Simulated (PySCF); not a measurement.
# C₃H₄I radical: EPR parameters, part 2 of 2

PySCF 2.14.0. Atoms count from 0.

### 6 EPR parameters: KT2/pcH-1 I:dyall-v2z (point nuclei; KT2; scale 0.98), spin–orbit

What the job is given:

```
{"job": {"kind": "hepr", "xc": "KT2", "basis": {"default": "pcH-1", "I": "dyall-v2z"}, "rel": "so", "nucleus": "point"}, "charge": 0, "multiplicity": 2}
C     -1.211824    -0.500876     0.137811
C     -0.109663     0.046278    -0.425109
C      1.028696     0.330255     0.264637
I      2.672942     1.146179    -0.598375
H     -2.082425    -0.706811    -0.448758
H     -1.243686    -0.742621     1.181177
H     -0.130477     0.268866    -1.475351
H      1.129314     0.139861     1.313447
```

Level: KT2/pcH-1 I:dyall-v2z EPR parameters from three collinear SCF solutions, X2C with spin-orbit coupling, screened-nuclear two-electron part, point nuclei, gas phase.

Log:

```text
spin-free SCF
coarse grid: 33456 points
cycle   1  E = -7253.9994499674  dE =  1.447e-01  |g| = 1.022e+01  |ddm| = 1.946e+00
cycle   2  E = -7253.9120734219  dE =  8.738e-02  |g| = 1.052e+00  |ddm| = 8.326e-01
cycle   3  E = -7252.5098926816  dE =  1.402e+00  |g| = 1.476e+00  |ddm| = 2.001e+00
cycle   4  E = -7254.0033031514  dE = -1.493e+00  |g| = 3.842e-01  |ddm| = 1.908e+00
cycle   5  E = -7254.0586893140  dE = -5.539e-02  |g| = 7.821e-02  |ddm| = 5.437e-01
cycle   6  E = -7254.0580492248  dE =  6.401e-04  |g| = 7.734e-02  |ddm| = 1.236e-01
cycle   7  E = -7254.0612711736  dE = -3.222e-03  |g| = 1.746e-02  |ddm| = 8.793e-02
cycle   8  E = -7254.0614805580  dE = -2.094e-04  |g| = 5.594e-03  |ddm| = 3.108e-02
cycle   9  E = -7254.0614948022  dE = -1.424e-05  |g| = 3.700e-03  |ddm| = 7.836e-03
cycle  10  E = -7254.0615042347  dE = -9.433e-06  |g| = 9.253e-04  |ddm| = 5.320e-03
final grid: 69160 points
cycle  11  E = -7254.0490418715  dE = -1.158e-03  |g| = 4.617e-01  |ddm| = 2.082e-03
cycle  12  E = -7254.0490406713  dE =  1.200e-06  |g| = 6.784e-03  |ddm| = 2.850e-03
cycle  13  E = -7254.0490354393  dE =  5.232e-06  |g| = 3.873e-03  |ddm| = 5.077e-03
cycle  14  E = -7254.0490424242  dE = -6.985e-06  |g| = 8.785e-04  |ddm| = 4.082e-03
cycle  15  E = -7254.0490426173  dE = -1.931e-07  |g| = 6.176e-04  |ddm| = 1.321e-03
cycle  16  E = -7254.0490428368  dE = -2.195e-07  |g| = 8.013e-05  |ddm| = 6.524e-04
cycle  17  E = -7254.0490428393  dE = -2.518e-09  |g| = 1.797e-05  |ddm| = 7.668e-05
converged SCF energy = -7254.0490428393
two-component SCF, magnetisation along principal axis 1
cycle   1  E = -7253.1125554662  dE = -7.253e+03  |FDS-SDF| = 1.223e+02
cycle   2  E = -7255.2873221939  dE = -2.175e+00  |FDS-SDF| = 8.355e-02
cycle   3  E = -7255.2873220468  dE =  1.472e-07  |FDS-SDF| = 1.754e-02
cycle   4  E = -7255.2872972196  dE =  2.483e-05  |FDS-SDF| = 1.344e-02
cycle   5  E = -7255.2873184919  dE = -2.127e-05  |FDS-SDF| = 8.092e-03
cycle   6  E = -7255.2873364489  dE = -1.796e-05  |FDS-SDF| = 7.802e-04
cycle   7  E = -7255.2873365331  dE = -8.414e-08  |FDS-SDF| = 3.537e-04
cycle   8  E = -7255.2873365680  dE = -3.493e-08  |FDS-SDF| = 5.201e-05
cycle   9  E = -7255.2873365687  dE = -6.848e-10  |FDS-SDF| = 1.622e-05
converged, E = -7255.2873365687
two-component SCF, magnetisation along principal axis 2
cycle   1  E = -7253.1125554663  dE = -7.253e+03  |FDS-SDF| = 1.223e+02
cycle   2  E = -7255.2873316727  dE = -2.175e+00  |FDS-SDF| = 8.356e-02
cycle   3  E = -7255.2873312505  dE =  4.222e-07  |FDS-SDF| = 1.756e-02
cycle   4  E = -7255.2873054002  dE =  2.585e-05  |FDS-SDF| = 1.359e-02
cycle   5  E = -7255.2873279529  dE = -2.255e-05  |FDS-SDF| = 8.126e-03
cycle   6  E = -7255.2873460012  dE = -1.805e-05  |FDS-SDF| = 7.882e-04
cycle   7  E = -7255.2873460889  dE = -8.768e-08  |FDS-SDF| = 3.637e-04
cycle   8  E = -7255.2873461257  dE = -3.686e-08  |FDS-SDF| = 5.180e-05
cycle   9  E = -7255.2873461264  dE = -7.021e-10  |FDS-SDF| = 1.600e-05
converged, E = -7255.2873461264
two-component SCF, magnetisation along principal axis 3
cycle   1  E = -7253.1125554663  dE = -7.253e+03  |FDS-SDF| = 1.223e+02
cycle   2  E = -7255.2873194652  dE = -2.175e+00  |FDS-SDF| = 8.356e-02
cycle   3  E = -7255.2873193888  dE =  7.638e-08  |FDS-SDF| = 1.754e-02
cycle   4  E = -7255.2872948113  dE =  2.458e-05  |FDS-SDF| = 1.341e-02
cycle   5  E = -7255.2873157566  dE = -2.095e-05  |FDS-SDF| = 8.085e-03
cycle   6  E = -7255.2873337015  dE = -1.794e-05  |FDS-SDF| = 7.767e-04
cycle   7  E = -7255.2873337842  dE = -8.272e-08  |FDS-SDF| = 3.492e-04
cycle   8  E = -7255.2873338183  dE = -3.404e-08  |FDS-SDF| = 5.204e-05
cycle   9  E = -7255.2873338190  dE = -6.939e-10  |FDS-SDF| = 1.611e-05
converged, E = -7255.2873338190

g tensor 1.98722 2.02098 2.04924   isotropic 2.01915

Hyperfine (MHz)
atom isotope      a_iso        A1        A2        A3
  0    13C       28.07     -17.95     -15.26     117.42
  1    13C      -42.86     -63.26     -35.28     -30.05
  2    13C       47.54       1.85       7.66     133.12
  3   127I      -33.98    -147.93    -140.28     186.28
  4     1H      -49.25     -72.82     -50.18     -24.76
  5     1H      -46.72     -66.58     -48.81     -24.77
  6     1H       10.04       5.17       9.89      15.07
  7     1H      -46.86     -68.52     -51.39     -20.66

Field gradients (au) and densities at the nuclei (bohr^-3)
atom        Vxx        Vyy        Vzz        centre      nuclear mean
  0 C     -0.0845    -0.1338     0.2183        131.582        131.582
  1 C     -0.1144    -0.1877     0.3021        131.603        131.603
  2 C     -0.0016    -0.2521     0.2537        131.638        131.638
  3 I     -4.1267    -6.2636    10.3903     266572.808     266572.808
  4 H     -0.1581    -0.1822     0.3403          0.511          0.511
  5 H     -0.1562    -0.1809     0.3372          0.511          0.511
  6 H     -0.1504    -0.1752     0.3257          0.514          0.514
  7 H     -0.1500    -0.1855     0.3355          0.507          0.507
without picture change
  3 I                           11.2789                    688167.584
```

Run time: 95 s. Hardware: 1 thread of Arm Neoverse N1, shared host; peak memory 0.75 GiB.

All coordinates were scaled by 0.98, so these values belong to a distorted geometry and are kept out of the summary.

### 7 EPR parameters: B3LYP/pcH-1 I:dyall-v2z (B3LYP), spin–orbit

What the job is given:

```
{"job": {"kind": "hepr", "xc": "B3LYP", "basis": {"default": "pcH-1", "I": "dyall-v2z"}, "rel": "so"}, "charge": 0, "multiplicity": 2}
C     -1.236555    -0.511098     0.140623
C     -0.111901     0.047222    -0.433785
C      1.049690     0.336995     0.270038
I      2.727492     1.169570    -0.610587
H     -2.124923    -0.721236    -0.457916
H     -1.269067    -0.757777     1.205283
H     -0.133140     0.274353    -1.505460
H      1.152361     0.142715     1.340252
```

Method: B3LYP/pcH-1 I:dyall-v2z EPR parameters from three collinear SCF solutions, X2C with spin-orbit coupling, screened-nuclear two-electron part, Gaussian nuclei, gas phase.

Log:

```text
spin-free SCF
coarse grid: 33456 points
cycle   1  E = -7232.4591267807  dE = -1.842e-03  |g| = 2.360e-01  |ddm| = 1.840e+00
cycle   2  E = -7232.4408446534  dE =  1.828e-02  |g| = 2.789e-01  |ddm| = 4.256e-01
cycle   3  E = -7232.4823765156  dE = -4.153e-02  |g| = 6.963e-02  |ddm| = 2.980e-01
cycle   4  E = -7232.4843570302  dE = -1.981e-03  |g| = 4.373e-02  |ddm| = 9.805e-02
cycle   5  E = -7232.4853681080  dE = -1.011e-03  |g| = 1.322e-02  |ddm| = 4.746e-02
cycle   6  E = -7232.4854829417  dE = -1.148e-04  |g| = 4.995e-03  |ddm| = 1.931e-02
cycle   7  E = -7232.4855200334  dE = -3.709e-05  |g| = 1.667e-03  |ddm| = 1.005e-02
cycle   8  E = -7232.4855246492  dE = -4.616e-06  |g| = 3.576e-04  |ddm| = 4.508e-03
final grid: 69160 points
cycle   9  E = -7232.4859748894  dE = -2.417e-06  |g| = 5.292e-04  |ddm| = 7.930e-04
cycle  10  E = -7232.4859748105  dE =  7.888e-08  |g| = 6.003e-04  |ddm| = 7.533e-04
cycle  11  E = -7232.4859749790  dE = -1.685e-07  |g| = 1.072e-04  |ddm| = 4.941e-04
cycle  12  E = -7232.4859749844  dE = -5.446e-09  |g| = 5.649e-05  |ddm| = 1.222e-04
converged SCF energy = -7232.4859749844
two-component SCF, magnetisation along principal axis 1
cycle   1  E = -7231.5525843287  dE = -7.232e+03  |FDS-SDF| = 1.219e+02
cycle   2  E = -7233.7220136045  dE = -2.169e+00  |FDS-SDF| = 3.235e-01
cycle   3  E = -7233.7226498468  dE = -6.362e-04  |FDS-SDF| = 1.478e-02
cycle   4  E = -7233.7226887985  dE = -3.895e-05  |FDS-SDF| = 8.896e-03
cycle   5  E = -7233.7226953764  dE = -6.578e-06  |FDS-SDF| = 1.883e-03
cycle   6  E = -7233.7226976018  dE = -2.225e-06  |FDS-SDF| = 8.446e-04
cycle   7  E = -7233.7226979822  dE = -3.805e-07  |FDS-SDF| = 4.213e-04
cycle   8  E = -7233.7226980490  dE = -6.674e-08  |FDS-SDF| = 1.209e-04
cycle   9  E = -7233.7226980547  dE = -5.755e-09  |FDS-SDF| = 5.657e-05
converged, E = -7233.7226980547
two-component SCF, magnetisation along principal axis 2
cycle   1  E = -7231.5525843286  dE = -7.232e+03  |FDS-SDF| = 1.219e+02
cycle   2  E = -7233.7220183114  dE = -2.169e+00  |FDS-SDF| = 3.235e-01
cycle   3  E = -7233.7226559663  dE = -6.377e-04  |FDS-SDF| = 1.478e-02
cycle   4  E = -7233.7226953836  dE = -3.942e-05  |FDS-SDF| = 8.895e-03
cycle   5  E = -7233.7227020747  dE = -6.691e-06  |FDS-SDF| = 1.888e-03
cycle   6  E = -7233.7227043893  dE = -2.315e-06  |FDS-SDF| = 8.532e-04
cycle   7  E = -7233.7227047966  dE = -4.073e-07  |FDS-SDF| = 4.299e-04
cycle   8  E = -7233.7227048703  dE = -7.365e-08  |FDS-SDF| = 1.262e-04
cycle   9  E = -7233.7227048776  dE = -7.340e-09  |FDS-SDF| = 6.158e-05
converged, E = -7233.7227048776
two-component SCF, magnetisation along principal axis 3
cycle   1  E = -7231.5525843286  dE = -7.232e+03  |FDS-SDF| = 1.219e+02
cycle   2  E = -7233.7220130001  dE = -2.169e+00  |FDS-SDF| = 3.235e-01
cycle   3  E = -7233.7226490259  dE = -6.360e-04  |FDS-SDF| = 1.478e-02
cycle   4  E = -7233.7226879093  dE = -3.888e-05  |FDS-SDF| = 8.896e-03
cycle   5  E = -7233.7226944717  dE = -6.562e-06  |FDS-SDF| = 1.882e-03
cycle   6  E = -7233.7226966850  dE = -2.213e-06  |FDS-SDF| = 8.436e-04
cycle   7  E = -7233.7226970620  dE = -3.771e-07  |FDS-SDF| = 4.202e-04
cycle   8  E = -7233.7226971280  dE = -6.602e-08  |FDS-SDF| = 1.203e-04
cycle   9  E = -7233.7226971335  dE = -5.477e-09  |FDS-SDF| = 5.589e-05
converged, E = -7233.7226971335

g tensor 1.98784 2.02488 2.04008   isotropic 2.01760

Hyperfine (MHz)
atom isotope      a_iso        A1        A2        A3
  0    13C       55.25       4.83       7.36     153.56
  1    13C      -47.38     -77.05     -35.27     -29.82
  2    13C       78.84      28.27      35.07     173.18
  3   127I      -11.32    -109.91    -105.71     181.66
  4     1H      -40.76     -64.04     -41.58     -16.67
  5     1H      -38.72     -58.35     -40.61     -17.20
  6     1H       12.90       7.82      11.53      19.35
  7     1H      -39.83     -61.39     -44.00     -14.11

Field gradients (au) and densities at the nuclei (bohr^-3)
atom        Vxx        Vyy        Vzz        centre      nuclear mean
  0 C     -0.0890    -0.1382     0.2273        126.285        126.283
  1 C     -0.1199    -0.1902     0.3101        126.299        126.297
  2 C      0.0082     0.2494    -0.2576        126.339        126.336
  3 I     -4.9096    -6.7066    11.6162     246245.104     238402.436
  4 H     -0.1383    -0.1614     0.2997          0.483          0.483
  5 H     -0.1364    -0.1602     0.2966          0.483          0.483
  6 H     -0.1308    -0.1549     0.2858          0.486          0.486
  7 H     -0.1306    -0.1640     0.2946          0.479          0.479
without picture change
  3 I                           12.6088                    538255.137
```

Wall time 3.8 min (1 thread of Arm Neoverse N1, shared host); peak memory 0.99 GiB.

In short:

```
quantity   value
  g(iso)  2.0176
```

### 8 EPR parameters: PBE0/pcH-1 I:dyall-v2z (scale 1.02), spin-free

What the job is given:

```
{"job": {"kind": "hepr", "xc": "PBE0", "basis": {"default": "pcH-1", "I": "dyall-v2z"}, "rel": "sf"}, "charge": 0, "multiplicity": 2}
C     -1.261286    -0.521320     0.143435
C     -0.114139     0.048166    -0.442461
C      1.070684     0.343735     0.275439
I      2.782042     1.192961    -0.622799
H     -2.167421    -0.735661    -0.467074
H     -1.294448    -0.772933     1.229389
H     -0.135803     0.279840    -1.535569
H      1.175408     0.145569     1.367057
```

Level: PBE0/pcH-1 I:dyall-v2z EPR parameters from three collinear SCF solutions, X2C without spin-orbit coupling, Gaussian nuclei, gas phase.

Log:

```text
spin-free SCF
coarse grid: 33456 points
cycle   1  E = -7231.8774596168  dE = -1.195e-01  |g| = 2.204e-01  |ddm| = 1.792e+00
cycle   2  E = -7231.8669797782  dE =  1.048e-02  |g| = 2.352e-01  |ddm| = 3.532e-01
cycle   3  E = -7231.8930112074  dE = -2.603e-02  |g| = 8.445e-02  |ddm| = 2.528e-01
cycle   4  E = -7231.8967632137  dE = -3.752e-03  |g| = 3.697e-02  |ddm| = 1.012e-01
cycle   5  E = -7231.8976075374  dE = -8.443e-04  |g| = 1.034e-02  |ddm| = 4.090e-02
cycle   6  E = -7231.8977543412  dE = -1.468e-04  |g| = 7.223e-03  |ddm| = 2.120e-02
cycle   7  E = -7231.8978182663  dE = -6.393e-05  |g| = 1.713e-03  |ddm| = 1.368e-02
cycle   8  E = -7231.8978242512  dE = -5.985e-06  |g| = 4.101e-04  |ddm| = 5.345e-03
final grid: 69160 points
cycle   9  E = -7231.8985466987  dE = -3.922e-06  |g| = 2.431e-03  |ddm| = 1.071e-03
cycle  10  E = -7231.8985466300  dE =  6.869e-08  |g| = 6.109e-04  |ddm| = 1.138e-03
cycle  11  E = -7231.8985464628  dE =  1.672e-07  |g| = 8.465e-04  |ddm| = 1.455e-03
cycle  12  E = -7231.8985468202  dE = -3.574e-07  |g| = 1.006e-04  |ddm| = 8.432e-04
cycle  13  E = -7231.8985468261  dE = -5.915e-09  |g| = 2.600e-05  |ddm| = 9.101e-05
converged SCF energy = -7231.8985468261
two-component SCF, magnetisation along principal axis 1
cycle   1  E = -7231.8985468257  dE = -7.232e+03  |FDS-SDF| = 3.677e-05
cycle   2  E = -7231.8985468266  dE = -9.022e-10  |FDS-SDF| = 3.324e-05
converged, E = -7231.8985468266
two-component SCF, magnetisation along principal axis 2
cycle   1  E = -7231.8985468256  dE = -7.232e+03  |FDS-SDF| = 3.677e-05
cycle   2  E = -7231.8985468265  dE = -9.231e-10  |FDS-SDF| = 3.324e-05
converged, E = -7231.8985468265
two-component SCF, magnetisation along principal axis 3
cycle   1  E = -7231.8985468257  dE = -7.232e+03  |FDS-SDF| = 3.677e-05
cycle   2  E = -7231.8985468266  dE = -8.604e-10  |FDS-SDF| = 3.324e-05
converged, E = -7231.8985468266

g tensor 2.00231 2.00235 2.00241   isotropic 2.00236

Hyperfine (MHz)
atom isotope      a_iso        A1        A2        A3
  0    13C       65.12      13.93      15.77     165.67
  1    13C      -58.12     -95.02     -42.31     -37.02
  2    13C       84.87      29.25      33.94     191.41
  3   127I        5.83    -122.86     -32.45     172.81
  4     1H      -47.04     -70.55     -48.21     -22.36
  5     1H      -44.70     -64.73     -47.07     -22.28
  6     1H       17.32      12.73      13.82      25.40
  7     1H      -45.74     -67.01     -48.75     -21.47

Field gradients (au) and densities at the nuclei (bohr^-3)
atom        Vxx        Vyy        Vzz        centre      nuclear mean
  0 C     -0.0921    -0.1163     0.2084        126.147        126.144
  1 C     -0.1053    -0.1668     0.2720        126.150        126.148
  2 C     -0.0094    -0.2496     0.2590        126.196        126.194
  3 I     -5.3267    -6.7605    12.0872     245863.268     238057.164
  4 H     -0.1223    -0.1435     0.2658          0.456          0.456
  5 H     -0.1206    -0.1425     0.2631          0.456          0.456
  6 H     -0.1155    -0.1382     0.2537          0.458          0.458
  7 H     -0.1155    -0.1464     0.2619          0.451          0.451
without picture change
  3 I                           13.1702                    537990.623
```

Run time: 95 s. Hardware: 1 thread of Arm Neoverse N1, shared host; peak memory 0.9 GiB.

All coordinates were scaled by 1.02, so these values belong to a distorted geometry and are kept out of the summary.

### 9 Results

This closing draws on all 2 parts.

| quantity | value |
| --- | --- |
| point group | Cs |
| rotational constants (main isotopes) | 43.37, 1.44, 1.39 GHz |
| g(iso) (step 3, PBE0/pcH-1 I:dyall-v2z (grid level 1; point nuclei), spin–orbit) | 2.0155 |
| a(iso) (step 3, PBE0/pcH-1 I:dyall-v2z (grid level 1; point nuclei), spin–orbit) | 13C C2 82.7, 13C C0 58.6, 13C C1 -54.3 MHz |
| g(iso) (step 5, BP86/pcH-1 I:dyall-v2z (BP86), spin-free) | 2.0024 |
| a(iso) (step 5, BP86/pcH-1 I:dyall-v2z (BP86), spin-free) | 13C C2 46.6, 13C C0 35.6, 1H H4 -35.6 MHz |
| g(iso) (step 7, B3LYP/pcH-1 I:dyall-v2z (B3LYP), spin–orbit) | 2.0176 |
| a(iso) (step 7, B3LYP/pcH-1 I:dyall-v2z (B3LYP), spin–orbit) | 13C C2 78.8, 13C C0 55.2, 13C C1 -47.4 MHz |
| runs | 0 failed, 3 ended on unsound input |

What this shows: The optimisation took 7 steps and gained 0.096 eV; among the close pairs (by a distance rule), C2–I3 changed most, from 2.125 to 2.070 Å. Without spin-orbit coupling g stays near the free electron's, so those rows hold no g shift.
